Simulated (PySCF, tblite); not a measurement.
# CGeIN: diradical character, part 4 of 4

tblite 0.8.0 and PySCF 2.14.0. Atoms count from 0.

## 19. Diradical character: HF/def2-SVPD, geometry of multiplicity 1

Job settings and geometry (Å):

```
{"job": {"kind": "bs", "xc": "HF", "basis": "def2-SVPD", "rks": true, "grid": 1, "x2c": false}, "charge": 0, "high_spin_multiplicity": 3}
Ge     0.674578     1.179161    -0.131364
C     -0.922948     0.062281    -0.483122
N     -1.934954    -0.460469    -0.723023
I      2.203793    -0.771428     0.420200
```

Level: HF/def2-SVPD high-spin, broken-symmetry and restricted single points, gas phase.

Log:

```text
high-spin state, multiplicity 3
final grid: 25744 points
cycle   1  E = -2462.2708140669  dE = -3.101e+01  |g| = 1.782e+00  |ddm| = 5.964e+00
cycle   2  E = -2458.8732322444  dE =  3.398e+00  |g| = 2.094e+00  |ddm| = 5.582e+00
cycle   3  E = -2463.2865003495  dE = -4.413e+00  |g| = 8.034e-01  |ddm| = 3.936e+00
cycle   4  E = -2463.8285193208  dE = -5.420e-01  |g| = 3.379e-01  |ddm| = 1.263e+00
cycle   5  E = -2463.9159641830  dE = -8.744e-02  |g| = 1.637e-01  |ddm| = 6.156e-01
cycle   6  E = -2463.9459407947  dE = -2.998e-02  |g| = 8.123e-02  |ddm| = 3.418e-01
cycle   7  E = -2463.9600121132  dE = -1.407e-02  |g| = 4.707e-02  |ddm| = 2.481e-01
cycle   8  E = -2463.9662121187  dE = -6.200e-03  |g| = 2.064e-02  |ddm| = 2.163e-01
cycle   9  E = -2463.9671788950  dE = -9.668e-04  |g| = 1.267e-02  |ddm| = 6.828e-02
cycle  10  E = -2463.9676058983  dE = -4.270e-04  |g| = 7.684e-03  |ddm| = 4.238e-02
cycle  11  E = -2463.9678325984  dE = -2.267e-04  |g| = 4.626e-03  |ddm| = 3.772e-02
cycle  12  E = -2463.9679302868  dE = -9.769e-05  |g| = 3.499e-03  |ddm| = 2.113e-02
cycle  13  E = -2463.9679845838  dE = -5.430e-05  |g| = 3.131e-03  |ddm| = 1.241e-02
cycle  14  E = -2463.9680574490  dE = -7.287e-05  |g| = 2.769e-03  |ddm| = 1.698e-02
cycle  15  E = -2463.9681548807  dE = -9.743e-05  |g| = 2.236e-03  |ddm| = 2.513e-02
cycle  16  E = -2463.9682485660  dE = -9.369e-05  |g| = 1.460e-03  |ddm| = 3.488e-02
cycle  17  E = -2463.9682779755  dE = -2.941e-05  |g| = 1.003e-03  |ddm| = 2.015e-02
cycle  18  E = -2463.9682845716  dE = -6.596e-06  |g| = 5.918e-04  |ddm| = 7.209e-03
cycle  19  E = -2463.9682876327  dE = -3.061e-06  |g| = 3.588e-04  |ddm| = 6.253e-03
cycle  20  E = -2463.9682882385  dE = -6.058e-07  |g| = 2.417e-04  |ddm| = 1.879e-03
cycle  21  E = -2463.9682885395  dE = -3.010e-07  |g| = 1.426e-04  |ddm| = 1.372e-03
cycle  22  E = -2463.9682886450  dE = -1.055e-07  |g| = 8.606e-05  |ddm| = 7.524e-04
cycle  23  E = -2463.9682886872  dE = -4.219e-08  |g| = 5.082e-05  |ddm| = 5.459e-04
cycle  24  E = -2463.9682887020  dE = -1.478e-08  |g| = 2.506e-05  |ddm| = 3.363e-04
cycle  25  E = -2463.9682887063  dE = -4.288e-09  |g| = 1.271e-05  |ddm| = 2.262e-04
converged SCF energy = -2463.9682887063

broken-symmetry state, M_S = 0, start: spins of the second site flipped
final grid: 25744 points
cycle   1  E = -2463.9909010356  dE = -4.823e-02  |g| = 6.652e-02  |ddm| = 3.825e-01
cycle   2  E = -2464.0066296360  dE = -1.573e-02  |g| = 4.093e-02  |ddm| = 2.192e-01
cycle   3  E = -2464.0161485105  dE = -9.519e-03  |g| = 2.440e-02  |ddm| = 2.279e-01
cycle   4  E = -2464.0189640131  dE = -2.816e-03  |g| = 1.773e-02  |ddm| = 1.168e-01
cycle   5  E = -2464.0211068874  dE = -2.143e-03  |g| = 1.137e-02  |ddm| = 1.352e-01
cycle   6  E = -2464.0220698724  dE = -9.630e-04  |g| = 6.928e-03  |ddm| = 1.046e-01
cycle   7  E = -2464.0225560710  dE = -4.862e-04  |g| = 4.283e-03  |ddm| = 8.776e-02
cycle   8  E = -2464.0227710743  dE = -2.150e-04  |g| = 2.832e-03  |ddm| = 6.314e-02
cycle   9  E = -2464.0229165677  dE = -1.455e-04  |g| = 1.974e-03  |ddm| = 6.902e-02
cycle  10  E = -2464.0229863378  dE = -6.977e-05  |g| = 1.505e-03  |ddm| = 5.239e-02
cycle  11  E = -2464.0230365795  dE = -5.024e-05  |g| = 1.020e-03  |ddm| = 6.190e-02
cycle  12  E = -2464.0230574327  dE = -2.085e-05  |g| = 6.229e-04  |ddm| = 4.666e-02
cycle  13  E = -2464.0230626005  dE = -5.168e-06  |g| = 3.887e-04  |ddm| = 2.050e-02
cycle  14  E = -2464.0230641341  dE = -1.534e-06  |g| = 2.170e-04  |ddm| = 9.203e-03
cycle  15  E = -2464.0230645578  dE = -4.237e-07  |g| = 9.809e-05  |ddm| = 4.841e-03
cycle  16  E = -2464.0230646145  dE = -5.675e-08  |g| = 4.943e-05  |ddm| = 1.827e-03
cycle  17  E = -2464.0230646221  dE = -7.507e-09  |g| = 2.662e-05  |ddm| = 2.962e-04
converged SCF energy = -2464.0230646221

<S^2> high spin = 2.1118, broken symmetry = 0.0000
E(HS) - E(BS) = 12021.92 cm-1
J_noodleman = -12021.92 cm-1
J_unprojected = -6010.96 cm-1
J_yamaguchi = -5692.87 cm-1

restricted closed-shell singlet
final grid: 25744 points
cycle   1  E = -2464.0216844742  dE = -8.273e-03  |g| = 4.099e-02  |ddm| = 4.001e-01
cycle   2  E = -2464.0226902256  dE = -1.006e-03  |g| = 1.704e-02  |ddm| = 1.242e-01
cycle   3  E = -2464.0229252081  dE = -2.350e-04  |g| = 8.658e-03  |ddm| = 3.859e-02
cycle   4  E = -2464.0230505529  dE = -1.253e-04  |g| = 2.947e-03  |ddm| = 4.049e-02
cycle   5  E = -2464.0230609520  dE = -1.040e-05  |g| = 2.002e-03  |ddm| = 9.321e-03
cycle   6  E = -2464.0230638813  dE = -2.929e-06  |g| = 5.849e-04  |ddm| = 5.502e-03
cycle   7  E = -2464.0230644344  dE = -5.530e-07  |g| = 3.006e-04  |ddm| = 1.866e-03
cycle   8  E = -2464.0230645976  dE = -1.632e-07  |g| = 1.229e-04  |ddm| = 9.684e-04
cycle   9  E = -2464.0230646265  dE = -2.890e-08  |g| = 4.430e-05  |ddm| = 5.405e-04
cycle  10  E = -2464.0230646287  dE = -2.243e-09  |g| = 1.973e-05  |ddm| = 1.492e-04
converged SCF energy = -2464.0230646287
```

It took 8.4 s on 1 thread of Arm Neoverse V1, shared host; peak memory 0.4 GiB.

The broken-symmetry state collapsed to a closed shell, so its J has no meaning.

In short:

```tsv
quantity	value
closed shell less high spin	-34.4 kcal/mol
```

## 20. Diradical character: CASSCF and SC-NEVPT2/def2-SVP (6,6), geometry of multiplicity 1

Job settings and geometry (Å):

```
{"job": {"kind": "cas", "basis": "def2-SVP", "active": "natural", "max": 8, "conv": 0.001}, "charge": 0, "high_spin_multiplicity": 3}
Ge     0.674578     1.179161    -0.131364
C     -0.922948     0.062281    -0.483122
N     -1.934954    -0.460469    -0.723023
I      2.203793    -0.771428     0.420200
```

With the program's defaults for keys left out, this is: CASSCF and SC-NEVPT2/def2-SVP spin states, gas phase.

Log:

```text
start orbitals: natural orbitals of the high-spin HF determinant (converged)
active space: 6 electrons in 6 orbitals, 32 closed; orbitals optimised for multiplicities 3 1
macro   0  E = -2464.0629755313  dE =  0.000e+00  |g| = 1.688e-01
macro   1  E = -2464.0710318781  dE = -8.056e-03  |g| = 5.278e-02
macro   2  E = -2464.0722116917  dE = -1.180e-03  |g| = 2.172e-02
macro   3  E = -2464.0723846912  dE = -1.730e-04  |g| = 1.010e-02
macro   4  E = -2464.0724527870  dE = -6.810e-05  |g| = 4.528e-03
macro   5  E = -2464.0724608863  dE = -8.099e-06  |g| = 2.320e-03
macro   6  E = -2464.0724629725  dE = -2.086e-06  |g| = 8.588e-04
macro   7  E = -2464.0724635459  dE = -5.734e-07  |g| = 6.288e-04
CASSCF converged, mean energy = -2464.0724635459
2S+1 = 3  root 0  E(CAS) = -2464.03744254  E(NEVPT2) = -2464.52735737  occupations 1.934 1.932 1.001 1.001 0.067 0.065
2S+1 = 3  root 1  E(CAS) = -2463.86546157  E(NEVPT2) = -2464.41413380  occupations 1.963 1.858 1.068 0.924 0.147 0.038
2S+1 = 1  root 0  E(CAS) = -2464.10748455  E(NEVPT2) = -2464.60294675  occupations 1.943 1.932 1.931 0.076 0.067 0.051
2S+1 = 1  root 1  E(CAS) = -2463.93658653  E(NEVPT2) = -2464.47518901  occupations 1.933 1.932 1.002 1.001 0.066 0.066
2S+1 = 1  root 2  E(CAS) = -2463.83685499  E(NEVPT2) = -2464.40095976  occupations 1.903 1.889 1.033 1.018 0.080 0.076
D(spin-spin) = -0.1878 cm-1, E/D = 0.147
```

Wall time 4.5 s (1 thread of Arm Neoverse V1, shared host); peak memory 0.4 GiB.

Key values:

```tsv
quantity	value
low less high spin (NEVPT2)	-47.4 kcal/mol
diradical index y0	0.08
```

## 21. The levels compared

J for H = −2J S1·S2; the gap is low spin less high spin (projected; unprojected where the broken-symmetry state collapsed; or NEVPT2):

```tsv
step	level	geometry	J (cm⁻¹)	gap (kcal/mol)	time
5	CASSCF and SC-NEVPT2/def2-SVP (2,2)	geometry of multiplicity 3	–	-31.6	3.6 s
6	CASSCF and SC-NEVPT2/def2-SVP (6,6)	geometry of multiplicity 3	–	-31.2	2.4 s
9	BHandHLYP/def2-SVP	geometry of multiplicity 3	–	-32.8	7.3 s
10	M06-2X/def2-SVP	geometry of multiplicity 3	–	-26.8	16 s
12	CASSCF and SC-NEVPT2/def2-SVP (6,6)	geometry of multiplicity 3	–	-31.2	4.3 s
13	CASSCF and SC-NEVPT2/def2-SVP (2,2)	geometry of multiplicity 1	–	-47.8	4.1 s
14	CASSCF and SC-NEVPT2/def2-SVP (6,6)	geometry of multiplicity 1	–	-47.4	2.2 s
16	HF/def2-SVP	geometry of multiplicity 1	–	-34.6	2.5 s
17	BHandHLYP/def2-SVP	geometry of multiplicity 1	–	-48.5	6.8 s
18	M06-2X/def2-SVP	geometry of multiplicity 1	–	-42.7	16 s
19	HF/def2-SVPD	geometry of multiplicity 1	–	-34.4	8.4 s
20	CASSCF and SC-NEVPT2/def2-SVP (6,6)	geometry of multiplicity 1	–	-47.4	4.5 s
```

CASSCF times leave out a start SCF that an earlier step had already made.

## 22. Outcome

What follows sums up all 4 parts.

| quantity | value |
| --- | --- |
| low less high spin (NEVPT2) (step 5, CASSCF and SC-NEVPT2/def2-SVP (2,2), geometry of multiplicity 3) | -31.6 kcal/mol |
| diradical index y0 (step 5, CASSCF and SC-NEVPT2/def2-SVP (2,2), geometry of multiplicity 3) | 0.08 |
| relaxed multiplicity 1 less 3 (PBE0-D3(BJ)/def2-SVP, unprojected, ⟨S²⟩ 0.00 and 2.01) | -40.3 kcal/mol |

Step 7 is set aside for J and the spin gap: the orbitals were optimised for multiplicity 3 alone, so the other state lies too high. Step 8 is set aside for J and the spin gap: the broken-symmetry state has ⟨S²⟩ 0.27 where antiparallel sites give about 1.0, so the electrons meant to stay apart are largely paired. Step 11 is set aside for J and the spin gap: the broken-symmetry state has ⟨S²⟩ 0.29 where antiparallel sites give about 1.0, so the electrons meant to stay apart are largely paired. In steps 5, 6, 12, 13, 14, 20 y0 is under 0.15: in the low-spin state the magnetic electrons pair up in one orbital, so J is a formal number and only the gap is given.
